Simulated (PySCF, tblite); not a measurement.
**C₂H₃F₃Se: geometry, infrared bands, NMR shifts and spin-spin couplings**

What infrared bands, NMR shifts and spin-spin couplings should C₂H₃F₃Se (`FC(F)(F)C[SeH]`) show?

The runs use tblite 0.8.0 and PySCF 2.14.0, with density-fitted response routines of our own; the level of theory stands in each step. All values are computed, except where a source is named. Atoms are numbered from 0 throughout.

## 1. The starting structure

9 atoms, charge 0, multiplicity 1; geometry from: force field or distance geometry start.

Bonds of the start (Å): F0–C1 1.38, C1–F2 1.39, C1–F3 1.38, C1–C4 1.53, C4–Se5 1.95, C4–H6 1.12, C4–H7 1.10, Se5–H8 1.53.

## 2. Optimising the geometry with GFN2-xTB

What the job is given:

```
{"job": {"kind": "relax", "xc": "GFN2-xTB", "basis": "xTB"}, "charge": 0, "multiplicity": 1}
F     -0.369600     1.472800    -0.765900
C     -0.825100     0.473700     0.064800
F     -0.890300     0.949900     1.371200
F     -2.079800     0.074300    -0.340700
C      0.133200    -0.721100     0.026300
Se     1.917800    -0.220100     0.616200
H      0.196500    -1.102000    -1.024600
H     -0.239000    -1.525900     0.679800
H      2.169900     0.604500    -0.652300
```

Command:

```
OMP_NUM_THREADS=1 python probes_run.py task.json out
```

The driver reads the jobs from task.json and runs them one after another.

Output:

```text
step      E/eV     max force
  0    -630.57866    2.025
  1    -630.73837    1.130
  2    -630.81875    0.485
  3    -630.82526    0.239
  4    -630.82792    0.122
  5    -630.82897    0.091
  6    -630.82972    0.102
  7    -630.83041    0.099
  8    -630.83104    0.082
  9    -630.83167    0.111
 10    -630.83228    0.102
 11    -630.83273    0.065
 12    -630.83298    0.046
 13    -630.83311    0.039
 14    -630.83323    0.045
 15    -630.83337    0.044
 16    -630.83350    0.031
 17    -630.83359    0.033
 18    -630.83369    0.033
 19    -630.83381    0.047
 20    -630.83396    0.047
 21    -630.83412    0.041
 22    -630.83425    0.032
 23    -630.83435    0.036
 24    -630.83446    0.040
 25    -630.83459    0.037
 26    -630.83473    0.041
 27    -630.83484    0.035
 28    -630.83493    0.034
 29    -630.83501    0.032
 30    -630.83511    0.033
 31    -630.83522    0.036
 32    -630.83532    0.029
 33    -630.83539    0.023
 34    -630.83544    0.020
 35    -630.83547    0.020
 36    -630.83551    0.018
 37    -630.83553    0.014
 38    -630.83555    0.012
 39    -630.83556    0.009
```

Step by step: (not every step is listed)

| step | energy from step 0 (eV) | largest force (eV/Å) |
| --- | --- | --- |
| 0 | 0.0000 | 2.0248 |
| 1 | -0.1597 | 1.1302 |
| 2 | -0.2401 | 0.4852 |
| 3 | -0.2466 | 0.2386 |
| 4 | -0.2493 | 0.1223 |
| 5 | -0.2503 | 0.0914 |
| 6 | -0.2511 | 0.1017 |
| 7 | -0.2518 | 0.0990 |
| 8 | -0.2524 | 0.0817 |
| 10 | -0.2536 | 0.1017 |
| 12 | -0.2543 | 0.0460 |
| 14 | -0.2546 | 0.0449 |
| 16 | -0.2548 | 0.0313 |
| 18 | -0.2550 | 0.0331 |
| 20 | -0.2553 | 0.0473 |
| 22 | -0.2556 | 0.0316 |
| 24 | -0.2558 | 0.0400 |
| 26 | -0.2561 | 0.0411 |
| 28 | -0.2563 | 0.0340 |
| 30 | -0.2564 | 0.0332 |
| 32 | -0.2567 | 0.0287 |
| 34 | -0.2568 | 0.0201 |
| 35 | -0.2568 | 0.0196 |
| 36 | -0.2568 | 0.0178 |
| 37 | -0.2569 | 0.0137 |
| 38 | -0.2569 | 0.0122 |
| 39 | -0.2569 | 0.0091 |

Distances of close pairs at the start and the end, largest changes first:

| bond | before (Å) | after (Å) | change (Å) |
| --- | --- | --- | --- |
| Se5–H8 | 1.534 | 1.447 | -0.087 |
| C1–F2 | 1.392 | 1.335 | -0.057 |
| C1–F3 | 1.378 | 1.343 | -0.035 |
| F0–C1 | 1.377 | 1.343 | -0.034 |
| C4–H6 | 1.120 | 1.091 | -0.029 |
| C1–C4 | 1.532 | 1.508 | -0.024 |
| C4–Se5 | 1.945 | 1.966 | +0.021 |
| C4–H7 | 1.101 | 1.091 | -0.011 |

The next job starts from the end point, and lists it.

## 3. Infrared spectrum with GFN2-xTB

What the job is given:

```
{"job": {"kind": "ir", "xc": "GFN2-xTB", "basis": "xTB"}, "charge": 0, "multiplicity": 1}
F     -0.366704     1.439379    -0.726631
C     -0.793998     0.443294     0.065685
F     -0.903863     0.948625     1.296616
F     -2.036853     0.138131    -0.341728
C      0.123999    -0.751887     0.004786
Se     1.946657    -0.237492     0.533094
H      0.124535    -1.156988    -1.008127
H     -0.221635    -1.507275     0.711577
H      2.141424     0.690207    -0.560452
```

Output:

```text
mode    cm-1     km/mol
  1      60.5      2.01
  2     123.2      4.49
  3     181.8     21.14
  4     283.5      9.32
  5     328.2      3.13
  6     463.8      6.70
  7     471.1      7.97
  8     564.0     44.61
  9     623.0      8.61
 10     705.1     11.57
 11     819.3     13.06
 12     856.3      5.47
 13     995.2    165.89
 14    1041.4    282.77
 15    1155.8    118.20
 16    1168.9    124.12
 17    1206.6    125.86
 18    1390.2     14.04
 19    2057.4    335.77
 20    2979.9      0.66
 21    2996.1      0.55
```

The strongest bands and the atoms that carry them (share of the mass-weighted mode):

| cm⁻¹ | km/mol | atoms |
| --- | --- | --- |
| 182 | 21.1 | H8 91 % |
| 564 | 44.6 | F3 28 %, C4 23 %, F2 16 %, F0 15 % |
| 995 | 165.9 | H6 28 %, C1 27 %, H7 24 % |
| 1041 | 282.8 | C1 64 %, F3 21 % |
| 1156 | 118.2 | C1 47 %, H7 38 % |
| 1169 | 124.1 | C1 47 %, H6 38 % |
| 1207 | 125.9 | C1 34 %, C4 27 %, H7 21 %, H6 14 % |
| 2057 | 335.8 | H8 99 % |

## 4. NMR shieldings: PBE0/pcSseg-1

The job, as its differences from that of step 3:

```diff
@@ -1,2 +1,2 @@
-{"job": {"kind": "ir", "xc": "GFN2-xTB", "basis": "xTB"}, "charge": 0, "multiplicity": 1}
+{"job": {"kind": "nmr", "xc": "PBE0", "basis": "pcSseg-1"}, "charge": 0, "multiplicity": 1}
 F     -0.366704     1.439379    -0.726631
```

Level: GIAO PBE0/pcSseg-1 NMR shielding, non-relativistic, gas phase.

Output:

```text
coarse grid: 41008 points
cycle   1  E = -2778.0356571901  dE = -1.547e-01  |g| = 1.068e+00  |ddm| = 2.735e+00
cycle   2  E = -2777.9192274223  dE =  1.164e-01  |g| = 1.313e+00  |ddm| = 1.003e+00
cycle   3  E = -2778.1628502451  dE = -2.436e-01  |g| = 1.717e-01  |ddm| = 6.564e-01
cycle   4  E = -2778.1664525844  dE = -3.602e-03  |g| = 5.069e-02  |ddm| = 1.002e-01
cycle   5  E = -2778.1667975934  dE = -3.450e-04  |g| = 1.269e-02  |ddm| = 4.358e-02
cycle   6  E = -2778.1668409600  dE = -4.337e-05  |g| = 2.125e-03  |ddm| = 1.380e-02
cycle   7  E = -2778.1668419356  dE = -9.757e-07  |g| = 5.149e-04  |ddm| = 2.018e-03
final grid: 86424 points
cycle   8  E = -2778.1668494971  dE = -2.132e-08  |g| = 5.563e-04  |ddm| = 1.148e-03
cycle   9  E = -2778.1668494755  dE =  2.163e-08  |g| = 6.982e-04  |ddm| = 7.895e-04
cycle  10  E = -2778.1668495433  dE = -6.774e-08  |g| = 8.182e-05  |ddm| = 3.954e-04
cycle  11  E = -2778.1668495443  dE = -1.051e-09  |g| = 8.163e-06  |ddm| = 6.707e-05
cycle  12  E = -2778.1668495443  dE = -5.002e-12  |g| = 1.122e-06  |ddm| = 4.815e-06
converged SCF energy = -2778.1668495443

GIAO shielding tensors (ppm)
atom      isotropic    diamagn.    paramagn.     s11        s22        s33       span
  0 F      255.601     474.473    -218.871    171.630    254.016    341.158    169.528
  1 C       52.396     239.249    -186.853     45.844     53.705     57.640     11.796
  2 F      256.104     472.852    -216.747    175.624    253.944    338.744    163.120
  3 F      253.825     472.340    -218.515    164.217    255.623    341.635    177.418
  4 C      154.452     249.098     -94.646    134.378    152.000    176.979     42.600
  5 Se    1841.861    2996.851   -1154.990   1468.162   1684.414   2373.006    904.844
  6 H       28.339      28.952      -0.613     21.736     27.798     35.483     13.746
  7 H       29.118      28.601       0.517     23.457     27.787     36.111     12.654
  8 H       29.136      29.124       0.012     19.549     26.381     41.478     21.930
```

Wall time 58 s (1 thread of Intel Xeon at 2.50GHz, shared host).

Shifts follow as δ = σ(reference) − σ, with reference shieldings (ppm) from runs at the same level and on the same kind of geometry: ¹H TMS 31.72, ¹³C TMS 186.9, ¹⁹F CFCl3 170.9, ⁷⁷Se Me2Se 1758. The references are single molecules in the gas phase. Atoms listed in one row are averaged.

| atoms | environment | σ (ppm) | δ (ppm) |
| --- | --- | --- | --- |
| C1 | CF3 carbon | 52.4 | 134.5 |
| C4 | sp3 CH2 bonded to Se | 154.5 | 32.5 |
| H6, H7 | hydrogen on an sp3 CH2 bonded to Se | 28.73 | 2.99 |
| H8 | hydrogen on a selenium bonded to C | 29.14 | 2.58 |
| F0, F2, F3 | fluorine of a CF3 group | 255.2 | -84.2 |
| Se5 | selenium bonded to C, H | 1842 | -84 |

The run also stored atomic charges by several schemes (e):

| atoms | Mulliken | IAO | Hirshfeld | ESP fit |
| --- | --- | --- | --- | --- |
| F0, F2, F3 | -0.27 | -0.28 | -0.10 | -0.20 |
| C1 | 0.79 | 0.81 | 0.25 | 0.69 |
| C4 | -0.36 | -0.42 | -0.11 | -0.73 |
| Se5 | -0.12 | 0.04 | 0.01 | -0.12 |

Mayer bond orders: F0–C1 1.00, C1–F2 1.02, C1–F3 1.00, C1–C4 0.98, C4–Se5 1.04.

The fields below are evaluated on a grid from the run's orbitals.

Frontier orbitals at PBE0/pcSseg-1, with the share of their density that lies nearest to each atom:

| orbital | energy (eV) | lies on |
| --- | --- | --- |
| HOMO | -7.10 | Se5 80 %; H8 10 % |
| LUMO | -0.19 | Se5 49 %; C4 18 %; H8 14 % |

ELF in a plane through or near 4 of the atoms.

Values, 10 rows by 14 columns:
```
0.00 0.00 0.00 0.00 0.00 0.00 0.00 0.00 0.00 0.00 0.00 0.00 0.00 0.00
0.00 0.00 0.00 0.00 0.00 0.00 0.00 0.00 0.00 0.00 0.00 0.00 0.00 0.00
0.00 0.00 0.00 0.10 0.16 0.00 0.08 0.46 0.52 0.19 0.00 0.00 0.00 0.00
0.00 0.00 0.17 0.97 0.99 0.11 0.26 0.86 0.83 0.20 0.01 0.00 0.00 0.00
0.00 0.04 0.18 0.88 0.97 0.34 0.04 0.37 0.46 0.40 0.72 0.46 0.01 0.00
0.00 0.27 0.66 0.79 0.61 0.54 0.60 0.82 0.58 0.77 0.56 0.59 0.03 0.00
0.00 0.20 0.78 0.88 0.61 0.36 0.59 0.54 0.09 0.34 0.59 0.19 0.00 0.00
0.00 0.00 0.10 0.37 0.11 0.04 0.21 0.46 0.16 0.00 0.00 0.00 0.00 0.00
0.00 0.00 0.00 0.00 0.00 0.00 0.01 0.03 0.01 0.00 0.00 0.00 0.00 0.00
0.00 0.00 0.00 0.00 0.00 0.00 0.00 0.00 0.00 0.00 0.00 0.00 0.00 0.00
```
The map spans 9.3 Å across and 8.4 Å up, centred on the molecule. Atoms in the plane (x, y in Å): F0 (0.5, 1.4), F3 (2.0, -0.1), C4 (-0.2, -0.7), H8 (-2.1, 1.0).

On the surface of density 0.002 e/bohr³ the electrostatic potential runs from -0.82 V near Se5 to 1.41 V near H7.

## 5. J couplings: B3LYP/pcSseg-1+pcJ-1

The job, as its differences from that of step 4:

```diff
@@ -1,2 +1,2 @@
-{"job": {"kind": "nmr", "xc": "PBE0", "basis": "pcSseg-1"}, "charge": 0, "multiplicity": 1}
+{"job": {"kind": "j", "xc": "B3LYP", "basis": "pcJ-1"}, "charge": 0, "multiplicity": 1}
 F     -0.366704     1.439379    -0.726631
```

With the program's defaults for keys left out, this is: B3LYP/pcJ-1 Se:pcSseg-1 indirect spin-spin coupling, non-relativistic, gas phase.

Output:

```text
coarse grid: 41008 points
cycle   1  E = -2778.7548967932  dE = -1.857e-01  |g| = 1.138e+00  |ddm| = 2.638e+00
cycle   2  E = -2778.5870674861  dE =  1.678e-01  |g| = 1.501e+00  |ddm| = 1.079e+00
cycle   3  E = -2778.8922907279  dE = -3.052e-01  |g| = 1.955e-01  |ddm| = 7.214e-01
cycle   4  E = -2778.8966455742  dE = -4.355e-03  |g| = 6.236e-02  |ddm| = 1.112e-01
cycle   5  E = -2778.8971659881  dE = -5.204e-04  |g| = 1.759e-02  |ddm| = 5.406e-02
cycle   6  E = -2778.8972488771  dE = -8.289e-05  |g| = 2.525e-03  |ddm| = 1.814e-02
cycle   7  E = -2778.8972501446  dE = -1.267e-06  |g| = 6.854e-04  |ddm| = 2.415e-03
final grid: 86424 points
cycle   8  E = -2778.8972479882  dE = -1.448e-08  |g| = 7.819e-04  |ddm| = 1.415e-03
cycle   9  E = -2778.8972479202  dE =  6.796e-08  |g| = 1.076e-03  |ddm| = 1.133e-03
cycle  10  E = -2778.8972480764  dE = -1.562e-07  |g| = 1.229e-04  |ddm| = 5.882e-04
cycle  11  E = -2778.8972480787  dE = -2.344e-09  |g| = 1.296e-05  |ddm| = 1.035e-04
cycle  12  E = -2778.8972480788  dE = -2.865e-11  |g| = 1.754e-06  |ddm| = 7.216e-06
converged SCF energy = -2778.8972480788

Indirect spin-spin couplings (Hz)
  i      j    bonds     total        FC       PSO       DSO        SD
  0 F    1 C    1   -330.318  -306.319   -34.996     1.557     9.439
  0 F    2 F    2     69.831    45.227   -25.862     0.015    50.450
  0 F    3 F    2     72.867    52.506   -28.762    -0.133    49.256
  0 F    4 C    2     39.799    42.299    -3.655     0.232     0.924
  0 F    6 H    3      0.233    -0.388     0.579     0.409    -0.368
  0 F    7 H    3     24.533    25.081     1.285    -1.858     0.024
  0 F    8 H    4      1.586     0.579    -1.698     2.682     0.023
  1 C    2 F    1   -339.445  -311.890   -37.765     1.545     8.665
  1 C    3 F    1   -344.387  -321.057   -34.276     1.478     9.468
  1 C    4 C    1     68.047    68.165    -1.628     0.488     1.021
  1 C    6 H    2     -2.969    -3.195    -0.342     0.496     0.072
  1 C    7 H    2     -5.255    -5.503    -0.346     0.505     0.088
  1 C    8 H    3      1.289     1.305    -0.285     0.308    -0.039
  2 F    3 F    2     61.748    46.635   -33.195    -0.184    48.493
  2 F    4 C    2     36.451    39.066    -3.816     0.212     0.989
  2 F    6 H    3     23.523    23.994     1.409    -1.872    -0.009
  2 F    7 H    3      1.207     0.678     0.385     0.563    -0.420
  2 F    8 H    4     -0.355    -0.310     0.745    -0.623    -0.167
  3 F    4 C    2     29.491    32.956    -3.771     0.182     0.124
  3 F    6 H    3      1.773     1.476     0.302     0.450    -0.455
  3 F    7 H    3      0.483     0.073     0.492     0.262    -0.344
  3 F    8 H    4     -0.777    -0.625     0.805    -0.986     0.028
  4 C    6 H    1    156.234   154.159     0.317     1.401     0.357
  4 C    7 H    1    152.975   150.893     0.328     1.412     0.342
  4 C    8 H    2     -1.118    -1.312     0.248    -0.064     0.010
  6 H    7 H    2    -13.010   -14.420     2.252    -1.139     0.297
  6 H    8 H    3      3.915     3.536    -0.324     0.676     0.028
  7 H    8 H    3     11.951    13.789     1.897    -3.754     0.019
```

It took 2.1 min on 1 thread of Intel Xeon at 2.50GHz, shared host; peak memory 0.92 GiB.

A choice of the couplings up to four bonds, sorted by the number of bonds, with means over like pairs; isotopes 13C, 19F, 1H:

| pair | bonds | J (Hz) | Fermi contact (Hz) | dihedral (°) |
| --- | --- | --- | --- | --- |
| F0–C1 | 1 | -338.0 | -313.1 | – |
| C4–H6 | 1 | 154.6 | 152.5 | – |
| C1–C4 | 1 | 68.0 | 68.2 | – |
| F0–F2 | 2 | 68.1 | 48.1 | – |
| F0–C4 | 2 | 35.2 | 38.1 | – |
| H6–H7 | 2 | -13.0 | -14.4 | – |
| C1–H6 | 2 | -4.1 | -4.3 | – |
| C4–H8 | 2 | -1.1 | -1.3 | – |
| F0–H6 | 3 | 8.6 | 8.5 | – |
| H6–H8 | 3 | 7.9 | 8.7 | – |
| C1–H8 | 3 | 1.3 | 1.3 | -63 |

The response was solved for the nuclei of C, F, H alone, so couplings that need other nuclei can be missing.

Shifts (PBE0/pcSseg-1, unscaled) and these couplings together give the proton spectrum at 400 MHz below.

¹H NMR δ 2.99 (qd, J = 8.6, 7.9 Hz, 2H), 2.58 (t, J = 7.9 Hz, 1H). The letters are first-order; like nuclei with unlike couplings give more lines.

## 6. What came out

```
                                 quantity                     value
strongest single infrared mode (GFN2-xTB)     2057 cm⁻¹, 336 km/mol
             zero-point energy (GFN2-xTB)             29.3 kcal/mol
   ¹³C shifts against TMS (PBE0/pcSseg-1)           134.5, 32.5 ppm
    ¹H shifts against TMS (PBE0/pcSseg-1)            2.99, 2.58 ppm
 ¹⁹F shifts against CFCl3 (PBE0/pcSseg-1)                 -84.2 ppm
⁷⁷Se shifts against Me2Se (PBE0/pcSseg-1)                   -84 ppm
    surface potential, least and greatest        -0.82 V and 1.41 V
  largest coupling (B3LYP/pcSseg-1+pcJ-1)  ¹J(F,C) F0–C1, -338.0 Hz
```

What this shows: The optimisation took 39 steps and gained 0.257 eV; among the bonded pairs, Se5–H8 changed most, from 1.534 to 1.447 Å. No mode is imaginary among the 21: a minimum at this level. The strongest single mode, at 2057 cm⁻¹, moves mainly H8. Unscaled tight-binding wavenumbers are off by several per cent, some by more. Its intensities can rank the bands wrongly. At PBE0/pcSseg-1: The largest span, 905 ppm, is at Se5, where the paramagnetic term is -1155 ppm. Of the pairs computed, F0–C1 (mean over like pairs) couples most strongly (-338.0 Hz; Fermi contact -313.1 Hz). Density functionals describe couplings to fluorine poorly, F–F couplings above all, so those rows are rough. Spin-orbit coupling is left out, which matters for shieldings and couplings at and beside the heavy atoms.
